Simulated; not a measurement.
# SbOs3Rh: one candidate structure, part 2 of 2

Where does SbOs3Rh go from the start given, cubic perovskite type (Pm-3m, No. 221)?

DFT PBE, scalar-relativistic, plane waves, PAW.

### 4 The relaxation

Input file input.yaml:

```yaml
crystal:
  lattice:
    - [4.7538308878, 0.0, 0.0]
    - [0.0, 4.7538308878, 0.0]
    - [0.0, 0.0, 4.7538308878]
  atoms:
    - { symbol: Sb, position: [0.5, 0.5, 0.5] }
    - { symbol: Os, position: [0.0, 0.5, 0.5] }
    - { symbol: Os, position: [0.5, 0.0, 0.5] }
    - { symbol: Os, position: [0.5, 0.5, 0.0] }
    - { symbol: Rh, position: [0.0, 0.0, 0.0] }
basis:
  ecutwfc: 420
kpoints:
  mp_grid: { grid: [8, 8, 8] }
hamiltonian:
  xc: pbe
scf:
  occupations: { method: gaussian, width: 0.1 }
output:
  forces: true
  stress: true
  eigenvalues: true
relax:
  adjacent_minimum: "off"
  f_tol: 0.01
  max_steps: 80
  cell: { stress_tol: 0.05 }
```

Started as:

```sh
$ dft run input.yaml --threads 1 --pin off --max-ram 2560MiB --backend cpu --events-out ev --progress --plain --runs-dir out
```

The program printed (excerpt; [...] marks lines left out):

```text
Warning: RAYON_NUM_THREADS=1 ignored (pool sized by the plan → 1); use --threads N
[...]
Pseudopotentials: kind: paw
Pseudopotential: Sb, paw, valence charge 15, recommended cutoff 420 eV (normal), Sb.paw
Pseudopotential: Os, paw, valence charge 16, recommended cutoff 420 eV (normal), Os.paw
Pseudopotential: Rh, paw, valence charge 17, recommended cutoff 420 eV (normal), Rh.paw
Functional definition: PBE
[...]
Crystal: 5 atoms, lattice volume = 107.431 Å³
Basis set: ecut = 420 eV, 2103 PW (Γ), exchange–correlation on 64×64×64 points (8 copies of the dense FFT grid, shifted against one another)
Bands: 48, of which v1, the nominal top of the filled ones, is band 40 counted from 1 (39 counted from 0)
Symmetry: 48 space group operations
Space group: Pm-3m (ITA 221), of the structure as read, at distance tolerance 4.8e-5 Å
k-points: 35 of 512
[...]
  atom   3  Os     0.00000000     0.00000000    -0.00000000
  atom   4  Os     0.00000000    -0.00000000     0.00000000
  atom   5  Rh    -0.00000000     0.00000000     0.00000000
[...]
--- Stress (GPa, compression-positive) ---
        0.010591       0.000000       0.000000
        0.000000       0.010591       0.000000
        0.000000       0.000000       0.010591
  P = ⅓ Tr σ = 0.0106 GPa (0.106 kbar)
--- Band table (eV; the first three rows and the last of 35) ---
[...]
--- Relaxed structure (1 steps of the walk, 1 accepted, 1 SCFs on fresh bases) ---
  F+E_penalty+E_count = -47027.13665854 eV   max|allowed force component| = 6.122e-29 eV/Å   (the final SCF, on the basis selected at the relaxed cell)
  cell:  # Å, volume = 107.4314 Å³
    - [4.7538308878, 0.0, 0.0]
    - [0.0, 4.7538308878, 0.0]
    - [0.0, 0.0, 4.7538308878]
  atoms:
    - { symbol: Sb, position: [0.5, 0.5, 0.5] }
    - { symbol: Os, position: [0.0, 0.5, 0.5] }
    - { symbol: Os, position: [0.5, 0.0, 0.5] }
    - { symbol: Os, position: [0.5, 0.5, 0.0] }
    - { symbol: Rh, position: [0.0, 0.0, 0.0] }
```

Run time: 17 s. Hardware: 1 thread of Arm Neoverse V2, shared host; peak memory 0.45 GiB.

The steps of the relaxation:

| step | energy from step 1 (eV/cell) | largest force component (eV/Å) | pressure (GPa) | volume (Å³) |
| --- | --- | --- | --- | --- |
| 1 | 0.0000 | 0.0000 | 0.01 | 107.43 |
| 2 | 0.0000 | 0.0000 | 0.01 | 107.43 |

Step 1 is the start. Step 2 repeats the geometry before it on a plane-wave basis chosen anew for that cell, so its energy need not be comparable with the rows above.

|  | before | after | change |
| --- | --- | --- | --- |
| a (Å) | 4.754 | 4.754 | 0.0 % |
| b (Å) | 4.754 | 4.754 | 0.0 % |
| c (Å) | 4.754 | 4.754 | 0.0 % |
| volume (Å³/atom) | 21.49 | 21.49 | 0.0 % |
| shortest distance (Å) | 2.377 | 2.377 | 0.0 % |
| space group (0.01 Å) | Pm-3m | Pm-3m | same |

The run keeps the 48 symmetry operations of the start, so it could not have lowered the symmetry.

### 5 Changing settings: occupations.method methfessel_paxton, occupations.width 0.3

input.yaml, as its differences from that of step 4:

```diff
@@ -18,11 +18,6 @@
 scf:
-  occupations: { method: gaussian, width: 0.1 }
+  occupations: { method: methfessel_paxton, width: 0.3 }
 output:
   forces: true
+  eigenvalues: true
   stress: true
-  eigenvalues: true
-relax:
-  adjacent_minimum: "off"
-  f_tol: 0.01
-  max_steps: 80
-  cell: { stress_tol: 0.05 }
```

Started as:

```sh
$ dft run input.yaml --threads 1 --pin off --max-ram 2560MiB --backend cpu --events-out ev --progress --plain --runs-dir out
```

The program printed (excerpt; [...] marks lines left out):

```text
Warning: RAYON_NUM_THREADS=1 ignored (pool sized by the plan → 1); use --threads N
[...]
[... 5 set-up lines as earlier in the session ...]
[...]
Crystal: 5 atoms, lattice volume = 107.431 Å³
Basis set: ecut = 420 eV, 2103 PW (Γ), exchange–correlation on 64×64×64 points (8 copies of the dense FFT grid, shifted against one another)
Bands: 48, of which v1, the nominal top of the filled ones, is band 40 counted from 1 (39 counted from 0)
[... 2 set-up lines as earlier in the session ...]
k-points: 35 of 512
[...]
SCF converged after 7 iterations
Stability not checked: this state was not tested for a lower state beside it, because cold or Methfessel-Paxton smearing, or corrected tetrahedra, fill the levels in a way that the test cannot read (fill_not_monotonic; see scf.lower_state_search)
Free energy (F): -47027.094718 eV
[...]
E sigma→0 (E₀):  -47027.106342 eV
Entropy (-TS):   0.046495 eV (9.299 meV/atom)
Fermi energy:    14.152663 eV
[...]
--- Forces (eV/Å), atoms counted from 1 ---
  atom   1  Sb     0.00000000    -0.00000000     0.00000000
  atom   2  Os     0.00000000     0.00000000    -0.00000000
  atom   3  Os    -0.00000000    -0.00000000     0.00000000
  atom   4  Os     0.00000000     0.00000000    -0.00000000
  atom   5  Rh    -0.00000000    -0.00000000     0.00000000
[...]
--- Stress (GPa, compression-positive) ---
       -0.112529       0.000000       0.000000
        0.000000      -0.112529       0.000000
        0.000000       0.000000      -0.112529
  P = ⅓ Tr σ = -0.1125 GPa (-1.125 kbar)
--- Band table (eV; the first three rows and the last of 35) ---
[...]
```

Run time: 6.6 s. Hardware: 1 thread of Arm Neoverse V2, shared host; peak memory 0.43 GiB.

| run | ending | energy change | pressure (GPa) | gap (eV) | force (eV/Å) | cycles | time |
| --- | --- | --- | --- | --- | --- | --- | --- |
| step 4 | converged | 0 | 0.0 | 0.00 | 0.00 | - | 17 s |
| variant | converged | +2.6 meV/atom (σ→0) | -0.1 | 0.00 | 0.00 | 7 | 6.6 s |

Changing the smearing moves the energy by +2.6 meV/atom (σ→0 values).

### 6 Results

What follows sums up all 2 parts. Changes of volume or cell count from the first structure of part 1.

Formation energies count from the elements, computed with the same settings in runs not shown here.

```
                          quantity                                                                      value
                              cell  a = 4.754 Å, b = 4.754 Å, c = 4.754 Å, α = 90.00°, β = 90.00°, γ = 90.00°
                       space group                                                            Pm-3m (No. 221)
                            volume                                                              21.49 Å³/atom
                   gap on the mesh                                                               none (metal)
formation energy from the elements                                                             +2.780 eV/atom
```

**Reading.** The space group stayed Pm-3m, and from the first guess the volume went from 15.29 to 21.49 Å³/atom. The formation energy of +2.78 eV/atom is positive, so the elements lie lower than this structure; another structure of the compound can lie lower. Spin-orbit coupling is left out for Os, Sb.
